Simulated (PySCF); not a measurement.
**C3H8O2Si: NMR shifts at several levels of theory**

How much do the NMR shifts of C3H8O2Si (`C=C(OC)O[SiH3]`) depend on the level of theory, and what does each level cost?

Programs: PySCF 2.14.0, with density-fitted response routines of our own. Each step states its level of theory. These are calculated values for one molecule in the gas phase, unless marked as measured. Atoms are numbered from 0 throughout.

## 1. The molecule as given

14 atoms, charge 0, multiplicity 1; geometry from: GFN2-xTB.

Bonds of the start (Å): C0–C1 1.33, C1–O2 1.36, O2–C3 1.41, C1–O4 1.33, O4–Si5 1.64, C0–H6 1.07, C0–H7 1.07, C3–H8 1.09, C3–H9 1.09, C3–H10 1.09, Si5–H11 1.46, Si5–H12 1.46, Si5–H13 1.46.

## 2. Optimising the geometry at PBE0-D3(BJ)/def2-SVP

What the job is given:

```
{"job": {"xc": "PBE0", "basis": "def2-SVP", "d3": "d3bj", "grid": 1, "kind": "geom"}, "charge": 0, "multiplicity": 1}
C     -0.540405     1.617952    -0.869240
C      0.084918     0.586718    -0.314855
O     -0.487154    -0.508922     0.263439
C     -1.890751    -0.591614     0.298267
O      1.414466     0.505902    -0.260383
Si     2.248292    -0.738920     0.411690
H     -1.607509     1.695386    -0.920119
H      0.039599     2.415497    -1.289288
H     -2.121779    -1.531632     0.796102
H     -2.321402     0.239167     0.864776
H     -2.310545    -0.598052    -0.711850
H      1.942472    -0.864437     1.835202
H      1.960525    -1.994633    -0.278751
H      3.588596    -0.232885     0.152843
```

The program printed:

```text
step   0  E = -558.35222451  max force = 0.019904
step   1  E = -558.35702004  max force = 0.004612
step   2  E = -558.35713043  max force = 0.002387
step   3  E = -558.35711730  max force = 0.002563
step   4  E = -558.35720531  max force = 0.000341
step   5  E = -558.35720723  max force = 0.000240
optimisation converged
```

It took 40 s on 1 thread, shared host.

The steps of the relaxation:

```csv
step,energy from step 0 (eV),largest force component (eV/Å)
0,0.0000,1.0235
1,-0.1305,0.2372
2,-0.1335,0.1227
3,-0.1331,0.1318
4,-0.1355,0.0175
5,-0.1356,0.0123
```

Close pairs (by a distance rule), those that changed most:

```csv
bond,before (Å),after (Å),change (Å)
O4–Si5,1.642,1.693,+0.051
Si5–H13,1.456,1.487,+0.031
Si5–H11,1.461,1.490,+0.029
Si5–H12,1.462,1.490,+0.028
C0–H7,1.072,1.088,+0.016
C0–H6,1.071,1.087,+0.016
C1–O2,1.365,1.349,-0.016
C0–C1,1.327,1.340,+0.013
```

The next job starts from the end point, and lists it.

```csv
at the end point,value
point group (found at 0.08 Å tolerance),Cs
"rotational constants (GHz, main isotopes)","5.170, 1.973, 1.467"
dipole moment (D),2.06
```

## 3. NMR shieldings: PBE0/STO-3G

What the job is given:

```
{"job": {"kind": "nmr", "xc": "PBE0", "basis": "STO-3G", "pop": true}, "charge": 0, "multiplicity": 1}
C     -1.279970     1.432964    -0.806720
C     -0.621884     0.409882    -0.244674
O     -1.164625    -0.676030     0.343505
C     -2.561612    -0.791422     0.391696
O      0.711464     0.335999    -0.195971
Si     1.565000    -0.954580     0.490518
H     -2.366354     1.470437    -0.833040
H     -0.705013     2.245278    -1.246844
H     -2.784078    -1.736504     0.901979
H     -3.009946     0.044073     0.955561
H     -2.993876    -0.811737    -0.623061
H      1.278684    -1.089904     1.946445
H      1.283554    -2.234597    -0.218512
H      2.986752    -0.567404     0.289049
```

With the program's defaults for keys left out, this is: GIAO PBE0/STO-3G NMR shielding, non-relativistic, gas phase.

The program printed:

```text
coarse grid: 12016 points
cycle   1  E = -551.7176177690  dE =  7.835e-01  |g| = 6.287e-01  |ddm| = 4.649e+00
cycle   2  E = -551.6978738160  dE =  1.974e-02  |g| = 7.284e-01  |ddm| = 1.696e+00
cycle   3  E = -551.8422142442  dE = -1.443e-01  |g| = 9.930e-02  |ddm| = 9.274e-01
cycle   4  E = -551.8449840092  dE = -2.770e-03  |g| = 3.251e-02  |ddm| = 1.750e-01
cycle   5  E = -551.8452874151  dE = -3.034e-04  |g| = 1.290e-02  |ddm| = 5.956e-02
cycle   6  E = -551.8453390784  dE = -5.166e-05  |g| = 3.087e-03  |ddm| = 2.000e-02
cycle   7  E = -551.8453420402  dE = -2.962e-06  |g| = 3.326e-04  |ddm| = 4.394e-03
final grid: 110944 points
cycle   8  E = -551.7982153573  dE = -3.442e-06  |g| = 5.741e-03  |ddm| = 1.576e-02
cycle   9  E = -551.7982101310  dE =  5.226e-06  |g| = 6.959e-03  |ddm| = 1.591e-02
cycle  10  E = -551.7982244650  dE = -1.433e-05  |g| = 1.229e-03  |ddm| = 1.012e-02
cycle  11  E = -551.7982249623  dE = -4.973e-07  |g| = 8.006e-05  |ddm| = 1.699e-03
cycle  12  E = -551.7982249641  dE = -1.833e-09  |g| = 1.489e-05  |ddm| = 1.123e-04
cycle  13  E = -551.7982249642  dE = -5.639e-11  |g| = 7.366e-06  |ddm| = 2.879e-05
converged SCF energy = -551.7982249642

GIAO shielding tensors (ppm)
atom      isotropic    diamagn.    paramagn.     s11        s22        s33       span
  0 C      170.951     256.241     -85.290    110.080    182.710    220.063    109.983
  1 C      111.451     260.245    -148.795     64.394    124.116    145.842     81.447
  2 O      311.092     383.188     -72.096    212.712    346.811    373.754    161.042
  3 C      186.771     245.917     -59.146    165.028    167.969    227.316     62.289
  4 O      353.834     379.202     -25.368    230.259    404.637    426.606    196.347
  5 Si     560.652     867.851    -307.199    513.151    527.100    641.704    128.552
  6 H       30.122      33.049      -2.927     26.410     29.189     34.768      8.358
  7 H       29.671      32.215      -2.544     25.495     28.086     35.432      9.937
  8 H       30.155      29.498       0.657     25.680     27.557     37.229     11.549
  9 H       30.458      30.404       0.055     26.614     28.294     36.467      9.853
 10 H       30.464      30.377       0.087     26.623     28.305     36.463      9.840
 11 H       29.919      31.433      -1.514     25.951     27.938     35.866      9.915
 12 H       29.928      31.407      -1.478     25.964     27.945     35.877      9.913
 13 H       29.828      30.620      -0.791     25.677     27.394     36.415     10.739
```

Wall time 4.1 s (1 thread, shared host).

The references, computed at this level on geometries of the same kind, shield at (ppm): 1H TMS 32.60, 13C TMS 234.7, 29Si TMS 517.6, 17O H2O 341.7. Their shielding less the atom's gives the shift. The references are single molecules in the gas phase, so shifts against H2O, NH3, PH3, H3PO4 or CFCl3 are not on the usual liquid scales and can be off by tens of ppm. Atoms listed in one row are averaged.

```csv
atoms,environment,σ (ppm),δ (ppm)
C1,alkene carbon bearing oxygen,111.5,123.2
C0,β carbon of an enol-ether or enamine type C=C,171.0,63.7
C3,methyl carbon bonded to O,186.8,47.9
H7,hydrogen on a β carbon of an enol-ether or enamine type C=C,29.67,2.93
"H11, H12, H13",hydrogen on a silicon bonded to O,29.89,2.71
H6,hydrogen on a β carbon of an enol-ether or enamine type C=C,30.12,2.48
"H8, H9, H10",hydrogen on a methyl carbon bonded to O,30.36,2.25
O2,ether oxygen,311.1,30.6
O4,"oxygen bonded to C, Si",353.8,-12.1
Si5,"silicon bonded to O, 3 H",560.7,-43.1
```

The run also stored atomic charges by several schemes (e):

```csv
atoms,Mulliken,IAO,Hirshfeld,ESP fit
C0,-0.26,-0.41,-0.18,-0.64
C1,0.18,0.20,0.12,0.52
O2,-0.21,-0.20,-0.13,-0.11
C3,-0.12,-0.25,0.05,-0.41
O4,-0.34,-0.40,-0.19,-0.35
Si5,0.67,0.77,0.46,0.46
```

Mayer bond orders: C0–C1 1.68, C1–O2 1.03, O2–C3 0.96, C1–O4 1.09, O4–Si5 0.82.

## 4. NMR shieldings: PBE0/6-31G

Same as in step 3 but for these lines:

```diff
@@ -1,2 +1,2 @@
-{"job": {"kind": "nmr", "xc": "PBE0", "basis": "STO-3G", "pop": true}, "charge": 0, "multiplicity": 1}
+{"job": {"kind": "nmr", "xc": "PBE0", "basis": "6-31G", "pop": true}, "charge": 0, "multiplicity": 1}
 C     -1.279970     1.432964    -0.806720
```

Method: GIAO PBE0/6-31G NMR shielding, non-relativistic, gas phase.

The program printed:

```text
coarse grid: 12016 points
cycle   1  E = -558.4301735761  dE =  8.623e-01  |g| = 7.242e-01  |ddm| = 3.461e+00
cycle   2  E = -558.3344396490  dE =  9.573e-02  |g| = 1.018e+00  |ddm| = 1.639e+00
cycle   3  E = -558.5400861215  dE = -2.056e-01  |g| = 8.810e-02  |ddm| = 9.415e-01
cycle   4  E = -558.5414039693  dE = -1.318e-03  |g| = 4.136e-02  |ddm| = 1.143e-01
cycle   5  E = -558.5417612102  dE = -3.572e-04  |g| = 9.613e-03  |ddm| = 4.310e-02
cycle   6  E = -558.5417858218  dE = -2.461e-05  |g| = 1.996e-03  |ddm| = 1.219e-02
cycle   7  E = -558.5417864750  dE = -6.532e-07  |g| = 1.145e-03  |ddm| = 2.835e-03
final grid: 110944 points
cycle   8  E = -558.4817488393  dE = -1.537e-05  |g| = 8.270e-03  |ddm| = 1.978e-02
cycle   9  E = -558.4817356697  dE =  1.317e-05  |g| = 1.176e-02  |ddm| = 1.528e-02
cycle  10  E = -558.4817629881  dE = -2.732e-05  |g| = 1.427e-03  |ddm| = 9.942e-03
cycle  11  E = -558.4817635225  dE = -5.344e-07  |g| = 2.011e-04  |ddm| = 1.671e-03
cycle  12  E = -558.4817635318  dE = -9.262e-09  |g| = 6.729e-05  |ddm| = 2.302e-04
cycle  13  E = -558.4817635329  dE = -1.164e-09  |g| = 1.575e-05  |ddm| = 8.421e-05
cycle  14  E = -558.4817635330  dE = -6.207e-11  |g| = 6.168e-06  |ddm| = 2.295e-05
converged SCF energy = -558.4817635330

GIAO shielding tensors (ppm)
atom      isotropic    diamagn.    paramagn.     s11        s22        s33       span
  0 C      137.904     258.117    -120.212     79.759    149.221    184.734    104.975
  1 C       45.796     248.520    -202.723    -46.964     84.591     99.762    146.726
  2 O      229.618     403.520    -173.902    133.478    253.533    301.844    168.365
  3 C      147.257     241.897     -94.639    120.275    127.335    194.162     73.887
  4 O      248.069     400.920    -152.852    174.990    264.726    304.490    129.500
  5 Si     451.672     879.951    -428.279    412.666    416.055    526.295    113.629
  6 H       29.486      30.992      -1.507     26.233     28.183     34.042      7.809
  7 H       29.055      30.946      -1.891     25.692     28.013     33.461      7.769
  8 H       28.644      28.386       0.258     24.338     26.969     34.624     10.286
  9 H       29.029      28.209       0.820     25.518     26.660     34.909      9.391
 10 H       29.035      28.202       0.833     25.532     26.674     34.899      9.367
 11 H       27.505      29.269      -1.765     23.647     26.100     32.767      9.120
 12 H       27.513      29.261      -1.748     23.658     26.104     32.777      9.119
 13 H       27.605      29.510      -1.905     23.595     25.880     33.340      9.745
```

It took 7.5 s on 1 thread, shared host.

In short: δ C1 153.7, C0 61.6, C3 52.3, O2 88.9, H11 5.07, H8 3.71 ppm (means over like atoms).

## 5. NMR shieldings: PBE0/6-31G*

Same as in step 4 but for these lines:

```diff
@@ -1,2 +1,2 @@
-{"job": {"kind": "nmr", "xc": "PBE0", "basis": "6-31G", "pop": true}, "charge": 0, "multiplicity": 1}
+{"job": {"kind": "nmr", "xc": "PBE0", "basis": "6-31G*", "pop": true}, "charge": 0, "multiplicity": 1}
 C     -1.279970     1.432964    -0.806720
```

With the program's defaults for keys left out, this is: GIAO PBE0/6-31G* NMR shielding, non-relativistic, gas phase.

The program printed:

```text
coarse grid: 12016 points
cycle   1  E = -558.5662969602  dE =  7.303e-01  |g| = 7.265e-01  |ddm| = 3.363e+00
cycle   2  E = -558.4873278238  dE =  7.897e-02  |g| = 9.765e-01  |ddm| = 1.249e+00
cycle   3  E = -558.6691077119  dE = -1.818e-01  |g| = 8.771e-02  |ddm| = 7.465e-01
cycle   4  E = -558.6703062245  dE = -1.199e-03  |g| = 4.252e-02  |ddm| = 9.440e-02
cycle   5  E = -558.6706827688  dE = -3.765e-04  |g| = 1.046e-02  |ddm| = 3.913e-02
cycle   6  E = -558.6707077522  dE = -2.498e-05  |g| = 2.799e-03  |ddm| = 1.161e-02
cycle   7  E = -558.6707094417  dE = -1.689e-06  |g| = 9.607e-04  |ddm| = 2.930e-03
final grid: 110944 points
cycle   8  E = -558.6104129912  dE = -2.145e-05  |g| = 8.775e-03  |ddm| = 2.068e-02
cycle   9  E = -558.6103993537  dE =  1.364e-05  |g| = 1.226e-02  |ddm| = 1.411e-02
cycle  10  E = -558.6104286651  dE = -2.931e-05  |g| = 1.411e-03  |ddm| = 8.732e-03
cycle  11  E = -558.6104291589  dE = -4.938e-07  |g| = 2.310e-04  |ddm| = 1.490e-03
cycle  12  E = -558.6104291700  dE = -1.111e-08  |g| = 8.641e-05  |ddm| = 2.439e-04
cycle  13  E = -558.6104291718  dE = -1.735e-09  |g| = 2.208e-05  |ddm| = 8.578e-05
cycle  14  E = -558.6104291719  dE = -1.046e-10  |g| = 6.022e-06  |ddm| = 2.101e-05
converged SCF energy = -558.6104291719

GIAO shielding tensors (ppm)
atom      isotropic    diamagn.    paramagn.     s11        s22        s33       span
  0 C      137.197     261.216    -124.019     82.459    148.364    180.767     98.308
  1 C       43.942     247.335    -203.393    -46.644     82.663     95.807    142.451
  2 O      237.359     397.540    -160.181    147.701    258.073    306.304    158.603
  3 C      142.307     243.863    -101.556    116.363    122.875    187.682     71.319
  4 O      238.914     394.215    -155.301    188.379    252.638    275.724     87.345
  5 Si     428.029     880.896    -452.868    395.230    400.913    487.943     92.714
  6 H       29.197      31.402      -2.205     25.898     28.213     33.481      7.583
  7 H       28.963      31.379      -2.416     25.730     28.216     32.943      7.213
  8 H       28.305      28.513      -0.208     24.272     26.849     33.794      9.522
  9 H       28.596      28.519       0.077     25.574     26.246     33.968      8.393
 10 H       28.597      28.497       0.100     25.586     26.251     33.956      8.370
 11 H       26.819      29.769      -2.950     23.577     25.427     31.452      7.875
 12 H       26.821      29.738      -2.917     23.586     25.420     31.457      7.871
 13 H       27.034      29.270      -2.236     23.767     25.491     31.844      8.077
```

Run time: 11 s. Hardware: 1 thread, shared host.

Key values: δ C1 150.2, C0 56.9, C3 51.8, O2 86.8, H11 5.07, H8 3.46 ppm (means over like atoms).

[end of part 1 of 2]
